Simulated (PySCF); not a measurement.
# C2H7FSSi: core binding energies at several levels of theory, part 2 of 4

PySCF 2.14.0. Atoms count from 0. The steps go on from the part before.

### 5 Core-electron binding energies: PBE0, X2C

Job settings and geometry (Å):

```
{"job": {"kind": "xps", "xc": "PBE0"}, "charge": 0, "multiplicity": 1}
C      2.114597     0.897903     0.118978
S      0.481609     1.602211     0.519156
Si    -0.774831    -0.072201     0.064444
C     -2.543519     0.507006     0.445615
F     -3.429871    -0.521742     0.202639
H      2.183172     0.619397    -0.942070
H      2.854353     1.682602     0.326236
H      2.340749     0.025714     0.749382
H     -0.659966    -0.467253    -1.372569
H     -0.430047    -1.260936     0.901880
H     -2.809624     1.375580    -0.182351
H     -2.629202     0.823822     1.500007
```

Method: delta-SCF UKS PBE0, pcX-2 on the ionised atom, pcseg-1 elsewhere, spin-free X2C.

Log:

```text
ground state, core basis on atom 0 (C), 144 functions
  cycle   1  E = -869.05728184  |g| = 4.07e-01
  cycle   2  E = -869.04029003  |g| = 5.34e-01
  cycle   3  E = -869.09129867  |g| = 5.13e-02
  cycle   4  E = -869.09175778  |g| = 1.87e-02
  cycle   5  E = -869.09185530  |g| = 4.39e-03
  cycle   6  E = -869.09186125  |g| = 7.89e-04
  cycle   7  E = -869.09186132  |g| = 1.75e-04
  E(ground) = -869.09121712 Eh
hole in C 1s of atom 0
  cycle   1  E = -857.82954916  |g| = 1.51e+00
  cycle   2  E = -857.16918370  |g| = 1.78e+00
  cycle   3  E = -858.33919313  |g| = 3.31e-01
  cycle   4  E = -858.38491405  |g| = 1.26e-01
  cycle   5  E = -858.39249889  |g| = 3.13e-02
  cycle   6  E = -858.39291074  |g| = 7.88e-03
  cycle   7  E = -858.39294454  |g| = 3.10e-03
  cycle   8  E = -858.39295283  |g| = 1.71e-03
  cycle   9  E = -858.39295600  |g| = 5.40e-04
  cycle  10  E = -858.39295670  |g| = 1.67e-04
  E(ion) = -858.39232088 Eh   <S^2> = 0.7665   hole on atom = 1.000   binding energy = 291.132 eV
ground state, core basis on atom 1 (S), 155 functions
  cycle   1  E = -869.22799515  |g| = 2.77e-01
  cycle   2  E = -869.22807772  |g| = 3.04e-02
  cycle   3  E = -869.22807184  |g| = 2.29e-02
  cycle   4  E = -869.22817234  |g| = 5.25e-03
  cycle   5  E = -869.22817880  |g| = 9.32e-04
  cycle   6  E = -869.22818035  |g| = 1.32e-04
  E(ground) = -869.22769109 Eh
hole in S 1s of atom 1
  cycle   1  E = -777.09626801  |g| = 5.13e+00
  cycle   2  E = -777.57110517  |g| = 2.04e+00
  cycle   3  E = -778.06557744  |g| = 7.09e-01
  cycle   4  E = -778.27829752  |g| = 2.34e-01
  cycle   5  E = -778.30363096  |g| = 7.58e-02
  cycle   6  E = -778.30588907  |g| = 1.42e-02
  cycle   7  E = -778.30595319  |g| = 6.54e-03
  cycle   8  E = -778.30597127  |g| = 8.42e-04
  cycle   9  E = -778.30597161  |g| = 2.81e-04
  E(ion) = -778.30537956 Eh   <S^2> = 0.7516   hole on atom = 1.000   binding energy = 2474.122 eV
hole in S 2p of atom 1
  cycle   1  E = -862.58654684  |g| = 1.52e+00
  cycle   2  E = -862.61829042  |g| = 1.14e+00
  cycle   3  E = -863.00057680  |g| = 1.95e-01
  cycle   4  E = -863.01787869  |g| = 9.32e-02
  cycle   5  E = -863.02124676  |g| = 3.02e-02
  cycle   6  E = -863.02162714  |g| = 5.19e-03
  cycle   7  E = -863.02163867  |g| = 9.56e-04
  cycle   8  E = -863.02163938  |g| = 3.95e-04
  E(ion) = -863.02104067 Eh   <S^2> = 0.7521   hole on atom = 1.001   binding energy = 168.892 eV
  2p3/2 = 168.592 eV   2p1/2 = 169.818 eV
ground state, core basis on atom 2 (Si), 155 functions
  cycle   1  E = -869.15829089  |g| = 2.08e-01
  cycle   2  E = -869.15832828  |g| = 2.84e-02
  cycle   3  E = -869.15831432  |g| = 2.46e-02
  cycle   4  E = -869.15845355  |g| = 4.51e-03
  cycle   5  E = -869.15845720  |g| = 7.86e-04
  cycle   6  E = -869.15845948  |g| = 8.07e-05
  E(ground) = -869.15805348 Eh
hole in Si 1s of atom 2
  cycle   1  E = -800.28187353  |g| = 4.39e+00
  cycle   2  E = -800.50741622  |g| = 2.00e+00
  cycle   3  E = -801.03609275  |g| = 7.34e-01
  cycle   4  E = -801.32263190  |g| = 2.69e-01
  cycle   5  E = -801.36572523  |g| = 5.95e-02
  cycle   6  E = -801.36709073  |g| = 2.30e-02
  cycle   7  E = -801.36729273  |g| = 6.31e-03
  cycle   8  E = -801.36731335  |g| = 1.30e-03
  cycle   9  E = -801.36731414  |g| = 3.50e-04
  E(ion) = -801.36695153 Eh   <S^2> = 0.7521   hole on atom = 1.000   binding energy = 1844.690 eV
hole in Si 2p of atom 2
  cycle   1  E = -864.89216897  |g| = 1.23e+00
  cycle   2  E = -864.79805544  |g| = 1.06e+00
  cycle   3  E = -865.17966476  |g| = 2.71e-01
  cycle   4  E = -865.22437753  |g| = 7.19e-02
  cycle   5  E = -865.22700845  |g| = 2.56e-02
  cycle   6  E = -865.22729289  |g| = 6.44e-03
  cycle   7  E = -865.22731283  |g| = 1.36e-03
  cycle   8  E = -865.22731429  |g| = 6.35e-04
  cycle   9  E = -865.22731406  |g| = 2.25e-04
  E(ion) = -865.22693274 Eh   <S^2> = 0.7539   hole on atom = 1.002   binding energy = 106.971 eV
  2p3/2 = 106.729 eV   2p1/2 = 107.346 eV
ground state, core basis on atom 3 (C), 144 functions
  cycle   1  E = -869.09505995  |g| = 6.03e-02
  cycle   2  E = -869.09501750  |g| = 2.70e-02
  cycle   3  E = -869.09504724  |g| = 2.45e-02
  cycle   4  E = -869.09515711  |g| = 1.91e-03
  cycle   5  E = -869.09515593  |g| = 2.92e-04
  E(ground) = -869.09477748 Eh
hole in C 1s of atom 3
  cycle   1  E = -857.80168478  |g| = 1.51e+00
  cycle   2  E = -855.24169718  |g| = 2.36e+00
  cycle   3  E = -858.01709190  |g| = 8.40e-01
  cycle   4  E = -858.30648933  |g| = 3.59e-01
  cycle   5  E = -858.35309702  |g| = 1.21e-01
  cycle   6  E = -858.35759913  |g| = 3.42e-02
  cycle   7  E = -858.35831581  |g| = 7.09e-03
  cycle   8  E = -858.35835063  |g| = 2.89e-03
  cycle   9  E = -858.35835657  |g| = 1.01e-03
  cycle  10  E = -858.35835751  |g| = 6.35e-04
  cycle  11  E = -858.35835838  |g| = 1.99e-04
  E(ion) = -858.35794530 Eh   <S^2> = 0.7652   hole on atom = 1.000   binding energy = 292.164 eV
ground state, core basis on atom 4 (F), 144 functions
  cycle   1  E = -869.14365683  |g| = 1.10e-01
  cycle   2  E = -869.14350192  |g| = 4.57e-02
  cycle   3  E = -869.14350165  |g| = 4.66e-02
  cycle   4  E = -869.14381886  |g| = 1.51e-03
  cycle   5  E = -869.14382011  |g| = 4.30e-04
  E(ground) = -869.14306289 Eh
hole in F 1s of atom 4
  cycle   1  E = -842.82608030  |g| = 2.59e+00
  cycle   2  E = -841.40331739  |g| = 2.45e+00
  cycle   3  E = -843.11553151  |g| = 9.88e-01
  cycle   4  E = -843.70996939  |g| = 2.38e-01
  cycle   5  E = -843.72585143  |g| = 7.32e-02
  cycle   6  E = -843.72789700  |g| = 2.17e-02
  cycle   7  E = -843.72816719  |g| = 5.48e-03
  cycle   8  E = -843.72818426  |g| = 1.10e-03
  cycle   9  E = -843.72818521  |g| = 3.40e-04
  E(ion) = -843.72754264 Eh   <S^2> = 0.7555   hole on atom = 1.000   binding energy = 691.592 eV
```

Run time: 45 s. Hardware: 1 thread of Arm Neoverse V2, shared host; peak memory 0.64 GiB.

The holes in one table. −ε is the ground-state orbital energy:

| hole | stands for | environment | ΔSCF (eV; 2p as the shell's mean) | −ε (eV) | ⟨S²⟩ |
| --- | --- | --- | --- | --- | --- |
| C1s on C0 | C0 | methyl carbon bonded to S | 291.13 | 279.5 | 0.766 |
| S1s on S1 | S1 | sulfur bonded to C, Si | 2474.12 | 2429.7 | 0.752 |
| S2p on S1 | S1 | sulfur bonded to C, Si | 169.00 | 161.4 | 0.752 |
| Si1s on Si2 | Si2 | silicon bonded to C, S, 2 H | 1844.69 | 1807.2 | 0.752 |
| Si2p on Si2 | Si2 | silicon bonded to C, S, 2 H | 106.93 | 100.1 | 0.754 |
| C1s on C3 | C3 | sp3 CH2 bonded to F and Si | 292.16 | 280.3 | 0.765 |
| F1s on F4 | F4 | fluorine on an sp3 carbon | 691.59 | 674.4 | 0.756 |

With the spin-orbit splitting: S1 2p3/2 168.59, 2p1/2 169.82 eV; Si2 2p3/2 106.73, 2p1/2 107.35 eV. The table gives each 2p level as the mean over the whole 2p shell (two parts 2p3/2, one part 2p1/2), which differs a little from the single hole in the log.

### 6 Core holes by ΔSCF: PBE, X2C

The job, as its differences from that of step 5:

```diff
@@ -1,2 +1,2 @@
-{"job": {"kind": "xps", "xc": "PBE0"}, "charge": 0, "multiplicity": 1}
+{"job": {"kind": "xps", "xc": "PBE"}, "charge": 0, "multiplicity": 1}
 C      2.114597     0.897903     0.118978
```

Level: delta-SCF UKS PBE, pcX-2 on the ionised atom, pcseg-1 elsewhere, spin-free X2C.

Log:

```text
ground state, core basis on atom 0 (C), 144 functions
  cycle   1  E = -868.97375061  |g| = 4.63e-01
  cycle   2  E = -868.90104017  |g| = 7.69e-01
  cycle   3  E = -869.02113307  |g| = 9.69e-02
  cycle   4  E = -869.02303777  |g| = 3.88e-02
  cycle   5  E = -869.02339301  |g| = 8.84e-03
  cycle   6  E = -869.02341278  |g| = 2.45e-03
  cycle   7  E = -869.02341661  |g| = 6.07e-04
  cycle   8  E = -869.02341584  |g| = 1.98e-04
  E(ground) = -869.02259760 Eh
hole in C 1s of atom 0
  cycle   1  E = -857.77570620  |g| = 1.52e+00
  cycle   2  E = -853.42486689  |g| = 2.92e+00
  cycle   3  E = -857.80920303  |g| = 1.03e+00
  cycle   4  E = -858.28454139  |g| = 3.61e-01
  cycle   5  E = -858.32347507  |g| = 1.81e-01
  cycle   6  E = -858.33904028  |g| = 5.40e-02
  cycle   7  E = -858.34028113  |g| = 1.64e-02
  cycle   8  E = -858.34042772  |g| = 6.05e-03
  cycle   9  E = -858.34044975  |g| = 1.40e-03
  cycle  10  E = -858.34044992  |g| = 4.32e-04
  E(ion) = -858.33964979 Eh   <S^2> = 0.7631   hole on atom = 1.000   binding energy = 290.698 eV
ground state, core basis on atom 1 (S), 155 functions
  cycle   1  E = -869.16031608  |g| = 3.54e-01
  cycle   2  E = -869.16036257  |g| = 4.59e-02
  cycle   3  E = -869.16022460  |g| = 4.18e-02
  cycle   4  E = -869.16055658  |g| = 1.14e-02
  cycle   5  E = -869.16059190  |g| = 3.06e-03
  cycle   6  E = -869.16059462  |g| = 4.55e-04
  E(ground) = -869.15996070 Eh
hole in S 1s of atom 1
  cycle   1  E = -777.07042356  |g| = 5.17e+00
  cycle   2  E = -773.90962658  |g| = 3.30e+00
  cycle   3  E = -761.51183380  |g| = 4.01e+00
  cycle   4  E = -777.94648117  |g| = 9.26e-01
  cycle   5  E = -777.85860872  |g| = 1.04e+00
  cycle   6  E = -778.28502197  |g| = 6.29e-02
  cycle   7  E = -778.28751064  |g| = 4.24e-02
  cycle   8  E = -778.28830110  |g| = 1.95e-02
  cycle   9  E = -778.28850130  |g| = 4.44e-03
  cycle  10  E = -778.28851174  |g| = 1.26e-03
  cycle  11  E = -778.28851092  |g| = 2.71e-04
  E(ion) = -778.28775841 Eh   <S^2> = 0.7512   hole on atom = 1.000   binding energy = 2472.759 eV
hole in S 2p of atom 1
  cycle   1  E = -862.53227189  |g| = 1.53e+00
  cycle   2  E = -859.40907397  |g| = 2.45e+00
  cycle   3  E = -862.30669834  |g| = 1.22e+00
  cycle   4  E = -862.94533415  |g| = 1.79e-01
  cycle   5  E = -862.95576556  |g| = 1.60e-01
  cycle   6  E = -862.96884772  |g| = 4.46e-02
  cycle   7  E = -862.96986714  |g| = 1.43e-02
  cycle   8  E = -862.96994422  |g| = 3.92e-03
  cycle   9  E = -862.96995021  |g| = 1.33e-03
  cycle  10  E = -862.96995197  |g| = 2.48e-04
  E(ion) = -862.96918869 Eh   <S^2> = 0.7513   hole on atom = 1.001   binding energy = 168.459 eV
  2p3/2 = 168.184 eV   2p1/2 = 169.425 eV
ground state, core basis on atom 2 (Si), 155 functions
  cycle   1  E = -869.09041377  |g| = 2.67e-01
  cycle   2  E = -869.09032106  |g| = 4.65e-02
  cycle   3  E = -869.08990653  |g| = 5.53e-02
  cycle   4  E = -869.09060034  |g| = 1.38e-02
  cycle   5  E = -869.09064231  |g| = 2.28e-03
  cycle   6  E = -869.09064365  |g| = 3.87e-04
  E(ground) = -869.09016314 Eh
hole in Si 1s of atom 2
  cycle   1  E = -800.24950368  |g| = 4.42e+00
  cycle   2  E = -799.56473889  |g| = 2.60e+00
  cycle   3  E = -800.30397768  |g| = 1.23e+00
  cycle   4  E = -801.18827973  |g| = 5.21e-01
  cycle   5  E = -801.32714303  |g| = 2.01e-01
  cycle   6  E = -801.34145438  |g| = 8.35e-02
  cycle   7  E = -801.34371606  |g| = 2.83e-02
  cycle   8  E = -801.34422129  |g| = 6.49e-03
  cycle   9  E = -801.34424419  |g| = 1.78e-03
  cycle  10  E = -801.34424521  |g| = 5.73e-04
  cycle  11  E = -801.34424603  |g| = 8.47e-05
  E(ion) = -801.34382078 Eh   <S^2> = 0.7516   hole on atom = 1.000   binding energy = 1843.472 eV
hole in Si 2p of atom 2
  cycle   1  E = -864.83542880  |g| = 1.24e+00
  cycle   2  E = -864.19598060  |g| = 1.51e+00
  cycle   3  E = -865.02216260  |g| = 4.73e-01
  cycle   4  E = -865.16001257  |g| = 1.56e-01
  cycle   5  E = -865.17146548  |g| = 6.73e-02
  cycle   6  E = -865.17362853  |g| = 1.99e-02
  cycle   7  E = -865.17379452  |g| = 4.58e-03
  cycle   8  E = -865.17380721  |g| = 1.94e-03
  cycle   9  E = -865.17380817  |g| = 4.57e-04
  E(ion) = -865.17336042 Eh   <S^2> = 0.7523   hole on atom = 1.002   binding energy = 106.582 eV
  2p3/2 = 106.329 eV   2p1/2 = 106.954 eV
ground state, core basis on atom 3 (C), 144 functions
  cycle   1  E = -869.02628251  |g| = 7.65e-02
  cycle   2  E = -869.02588549  |g| = 5.47e-02
  cycle   3  E = -869.02606036  |g| = 4.79e-02
  cycle   4  E = -869.02646606  |g| = 5.00e-03
  cycle   5  E = -869.02647319  |g| = 1.07e-03
  cycle   6  E = -869.02647257  |g| = 1.76e-04
  E(ground) = -869.02599594 Eh
hole in C 1s of atom 3
  cycle   1  E = -857.74813650  |g| = 1.52e+00
  cycle   2  E = -854.44379272  |g| = 2.71e+00
  cycle   3  E = -857.74832764  |g| = 1.08e+00
  cycle   4  E = -858.20946048  |g| = 5.13e-01
  cycle   5  E = -858.29176528  |g| = 1.98e-01
  cycle   6  E = -858.30332939  |g| = 7.28e-02
  cycle   7  E = -858.30667742  |g| = 1.22e-02
  cycle   8  E = -858.30677226  |g| = 5.16e-03
  cycle   9  E = -858.30679072  |g| = 1.36e-03
  cycle  10  E = -858.30679100  |g| = 5.46e-04
  cycle  11  E = -858.30679066  |g| = 1.41e-04
  E(ion) = -858.30627383 Eh   <S^2> = 0.7622   hole on atom = 1.000   binding energy = 291.698 eV
ground state, core basis on atom 4 (F), 144 functions
  cycle   1  E = -869.07506768  |g| = 1.37e-01
  cycle   2  E = -869.07446748  |g| = 7.23e-02
  cycle   3  E = -869.07404049  |g| = 9.04e-02
  cycle   4  E = -869.07527255  |g| = 3.12e-03
  cycle   5  E = -869.07527302  |g| = 9.90e-04
  cycle   6  E = -869.07527560  |g| = 1.82e-04
  E(ground) = -869.07429388 Eh
hole in F 1s of atom 4
  cycle   1  E = -842.76251148  |g| = 2.61e+00
  cycle   2  E = -840.89404312  |g| = 2.77e+00
  cycle   3  E = -842.70192201  |g| = 1.21e+00
  cycle   4  E = -843.60780471  |g| = 3.86e-01
  cycle   5  E = -843.65699634  |g| = 1.45e-01
  cycle   6  E = -843.66453467  |g| = 7.51e-02
  cycle   7  E = -843.66792346  |g| = 6.10e-03
  cycle   8  E = -843.66793905  |g| = 3.49e-03
  cycle   9  E = -843.66794540  |g| = 5.91e-04
  cycle  10  E = -843.66794574  |g| = 2.19e-04
  E(ion) = -843.66712818 Eh   <S^2> = 0.7545   hole on atom = 1.000   binding energy = 691.364 eV
```

Run time: 22 s. Hardware: 1 thread of Arm Neoverse V2, shared host; peak memory 0.52 GiB.

The holes in one table. −ε is the ground-state orbital energy:

```csv
hole,stands for,environment,ΔSCF (eV; 2p as the shell's mean),−ε (eV),⟨S²⟩
C1s on C0,C0,methyl carbon bonded to S,290.70,270.2,0.763
S1s on S1,S1,"sulfur bonded to C, Si",2472.76,2402.9,0.751
S2p on S1,S1,"sulfur bonded to C, Si",168.60,154.7,0.751
Si1s on Si2,Si2,"silicon bonded to C, S, 2 H",1843.47,1783.9,0.752
Si2p on Si2,Si2,"silicon bonded to C, S, 2 H",106.54,94.5,0.752
C1s on C3,C3,sp3 CH2 bonded to F and Si,291.70,271.0,0.762
F1s on F4,F4,fluorine on an sp3 carbon,691.36,660.4,0.755
```

With the spin-orbit splitting: S1 2p3/2 168.18, 2p1/2 169.42 eV; Si2 2p3/2 106.33, 2p1/2 106.95 eV. The table gives each 2p level as the mean over the whole 2p shell (two parts 2p3/2, one part 2p1/2), which differs a little from the single hole in the log.

### 7 Core-electron binding energies: HF, X2C

The job, as its differences from that of step 6:

```diff
@@ -1,2 +1,2 @@
-{"job": {"kind": "xps", "xc": "PBE"}, "charge": 0, "multiplicity": 1}
+{"job": {"kind": "xps", "xc": "HF"}, "charge": 0, "multiplicity": 1}
 C      2.114597     0.897903     0.118978
```

Method: delta-SCF UKS HF, pcX-2 on the ionised atom, pcseg-1 elsewhere, spin-free X2C.

Log:

```text
ground state, core basis on atom 0 (C), 144 functions
  cycle   1  E = -867.18396910  |g| = 5.55e-01
  cycle   2  E = -867.25835378  |g| = 2.96e-01
  cycle   3  E = -867.27543985  |g| = 5.62e-02
  cycle   4  E = -867.27662692  |g| = 1.70e-02
  cycle   5  E = -867.27672239  |g| = 3.86e-03
  cycle   6  E = -867.27673167  |g| = 1.17e-03
  cycle   7  E = -867.27673262  |g| = 4.01e-04
  E(ground) = -867.27673262 Eh
hole in C 1s of atom 0
  cycle   1  E = -855.99789819  |g| = 1.49e+00
  cycle   2  E = -856.32131262  |g| = 8.31e-01
  cycle   3  E = -856.55489196  |g| = 1.17e-01
  cycle   4  E = -856.56144582  |g| = 2.51e-02
  cycle   5  E = -856.56224096  |g| = 1.61e-02
  cycle   6  E = -856.56279063  |g| = 9.77e-03
  cycle   7  E = -856.56303426  |g| = 4.59e-03
  cycle   8  E = -856.56309950  |g| = 1.75e-03
  cycle   9  E = -856.56310887  |g| = 7.95e-04
  cycle  10  E = -856.56311094  |g| = 4.23e-04
  E(ion) = -856.56311094 Eh   <S^2> = 0.8016   hole on atom = 1.000   binding energy = 291.532 eV
ground state, core basis on atom 1 (S), 155 functions
  cycle   1  E = -867.41351780  |g| = 9.87e-02
  cycle   2  E = -867.41372388  |g| = 9.22e-03
  cycle   3  E = -867.41373612  |g| = 2.92e-03
  cycle   4  E = -867.41373837  |g| = 9.13e-04
  cycle   5  E = -867.41373881  |g| = 3.07e-04
  E(ground) = -867.41373881 Eh
hole in S 1s of atom 1
  cycle   1  E = -775.17555412  |g| = 5.05e+00
  cycle   2  E = -776.21217811  |g| = 1.15e+00
  cycle   3  E = -776.35497434  |g| = 1.32e-01
  cycle   4  E = -776.35999199  |g| = 2.66e-02
  cycle   5  E = -776.36028725  |g| = 5.85e-03
  cycle   6  E = -776.36031602  |g| = 2.77e-03
  cycle   7  E = -776.36032583  |g| = 1.37e-03
  cycle   8  E = -776.36032984  |g| = 7.24e-04
  cycle   9  E = -776.36033107  |g| = 3.37e-04
  E(ion) = -776.36033107 Eh   <S^2> = 0.7539   hole on atom = 1.000   binding energy = 2477.689 eV
hole in S 2p of atom 1
  cycle   1  E = -860.78081731  |g| = 1.49e+00
  cycle   2  E = -861.14568353  |g| = 5.49e-01
  cycle   3  E = -861.20736809  |g| = 3.41e-02
  cycle   4  E = -861.20817401  |g| = 1.57e-02
  cycle   5  E = -861.20837048  |g| = 7.38e-03
  cycle   6  E = -861.20846214  |g| = 4.16e-03
  cycle   7  E = -861.20850264  |g| = 1.98e-03
  cycle   8  E = -861.20851318  |g| = 8.86e-04
  cycle   9  E = -861.20851497  |g| = 3.55e-04
  E(ion) = -861.20851497 Eh   <S^2> = 0.7645   hole on atom = 1.001   binding energy = 168.853 eV
  2p3/2 = 168.441 eV   2p1/2 = 169.625 eV
ground state, core basis on atom 2 (Si), 155 functions
  cycle   1  E = -867.34499542  |g| = 7.32e-02
  cycle   2  E = -867.34521456  |g| = 7.62e-03
  cycle   3  E = -867.34522937  |g| = 2.45e-03
  cycle   4  E = -867.34523166  |g| = 8.41e-04
  cycle   5  E = -867.34523213  |g| = 2.72e-04
  E(ground) = -867.34523213 Eh
hole in Si 1s of atom 2
  cycle   1  E = -798.37791091  |g| = 4.32e+00
  cycle   2  E = -799.30430951  |g| = 1.04e+00
  cycle   3  E = -799.42959491  |g| = 1.24e-01
  cycle   4  E = -799.43595822  |g| = 3.58e-02
  cycle   5  E = -799.43668734  |g| = 7.69e-03
  cycle   6  E = -799.43676083  |g| = 4.05e-03
  cycle   7  E = -799.43678553  |g| = 2.03e-03
  cycle   8  E = -799.43679725  |g| = 1.01e-03
  cycle   9  E = -799.43680064  |g| = 5.19e-04
  cycle  10  E = -799.43680157  |g| = 1.96e-04
  E(ion) = -799.43680157 Eh   <S^2> = 0.7556   hole on atom = 1.000   binding energy = 1847.883 eV
hole in Si 2p of atom 2
  cycle   1  E = -863.09020865  |g| = 1.21e+00
  cycle   2  E = -863.36804205  |g| = 4.37e-01
  cycle   3  E = -863.41565521  |g| = 5.00e-02
  cycle   4  E = -863.41718310  |g| = 2.00e-02
  cycle   5  E = -863.41753380  |g| = 8.04e-03
  cycle   6  E = -863.41765521  |g| = 4.94e-03
  cycle   7  E = -863.41771801  |g| = 2.56e-03
  cycle   8  E = -863.41774248  |g| = 1.13e-03
  cycle   9  E = -863.41774710  |g| = 4.65e-04
  E(ion) = -863.41774710 Eh   <S^2> = 0.7666   hole on atom = 1.002   binding energy = 106.872 eV
  2p3/2 = 106.661 eV   2p1/2 = 107.255 eV
ground state, core basis on atom 3 (C), 144 functions
  cycle   1  E = -867.28085488  |g| = 3.21e-02
  cycle   2  E = -867.28100760  |g| = 5.88e-03
  cycle   3  E = -867.28101684  |g| = 2.94e-03
  cycle   4  E = -867.28101877  |g| = 6.64e-04
  cycle   5  E = -867.28101899  |g| = 2.18e-04
  E(ground) = -867.28101899 Eh
hole in C 1s of atom 3
  cycle   1  E = -855.97121279  |g| = 1.48e+00
  cycle   2  E = -856.31530215  |g| = 8.05e-01
  cycle   3  E = -856.51622309  |g| = 1.48e-01
  cycle   4  E = -856.52381767  |g| = 4.73e-02
  cycle   5  E = -856.52488107  |g| = 1.81e-02
  cycle   6  E = -856.52547932  |g| = 1.11e-02
  cycle   7  E = -856.52585075  |g| = 4.88e-03
  cycle   8  E = -856.52592214  |g| = 2.39e-03
  cycle   9  E = -856.52593625  |g| = 1.33e-03
  cycle  10  E = -856.52594093  |g| = 5.63e-04
  cycle  11  E = -856.52594171  |g| = 1.89e-04
  E(ion) = -856.52594171 Eh   <S^2> = 0.7977   hole on atom = 1.000   binding energy = 292.661 eV
ground state, core basis on atom 4 (F), 144 functions
  cycle   1  E = -867.33092032  |g| = 3.88e-02
  cycle   2  E = -867.33101413  |g| = 8.78e-03
  cycle   3  E = -867.33102396  |g| = 4.72e-03
  cycle   4  E = -867.33102719  |g| = 5.81e-04
  cycle   5  E = -867.33102738  |g| = 1.88e-04
  E(ground) = -867.33102738 Eh
hole in F 1s of atom 4
  cycle   1  E = -841.02338960  |g| = 2.56e+00
  cycle   2  E = -841.69317179  |g| = 1.17e+00
  cycle   3  E = -841.91623965  |g| = 8.37e-02
  cycle   4  E = -841.91819242  |g| = 1.85e-02
  cycle   5  E = -841.91843523  |g| = 8.43e-03
  cycle   6  E = -841.91849065  |g| = 2.52e-03
  cycle   7  E = -841.91849694  |g| = 8.78e-04
  cycle   8  E = -841.91849785  |g| = 3.84e-04
  E(ion) = -841.91849785 Eh   <S^2> = 0.7617   hole on atom = 1.000   binding energy = 691.510 eV
```

It took 28 s on 1 thread of Arm Neoverse V2, shared host; peak memory 0.5 GiB.

Binding energies by hole, beside the orbital energy of the ground state; the difference holds orbital relaxation and, for a density functional, its self-interaction error:

```
       hole  stands for                  environment  ΔSCF (eV; 2p as the shell's mean)  −ε (eV)   ⟨S²⟩
  C1s on C0          C0    methyl carbon bonded to S                             291.53    306.9  0.802
  S1s on S1          S1       sulfur bonded to C, Si                            2477.69   2509.9  0.754
  S2p on S1          S1       sulfur bonded to C, Si                             168.84    180.5  0.765
Si1s on Si2         Si2  silicon bonded to C, S, 2 H                            1847.88   1876.7  0.756
Si2p on Si2         Si2  silicon bonded to C, S, 2 H                             106.86    115.8  0.767
  C1s on C3          C3   sp3 CH2 bonded to F and Si                             292.66    307.7  0.798
  F1s on F4          F4    fluorine on an sp3 carbon                             691.51    715.9  0.762
```

With the spin-orbit splitting: S1 2p3/2 168.44, 2p1/2 169.63 eV; Si2 2p3/2 106.66, 2p1/2 107.25 eV. The table gives each 2p level as the mean over the whole 2p shell (two parts 2p3/2, one part 2p1/2), which differs a little from the single hole in the log.

(Part 2 of 4 ends here.)
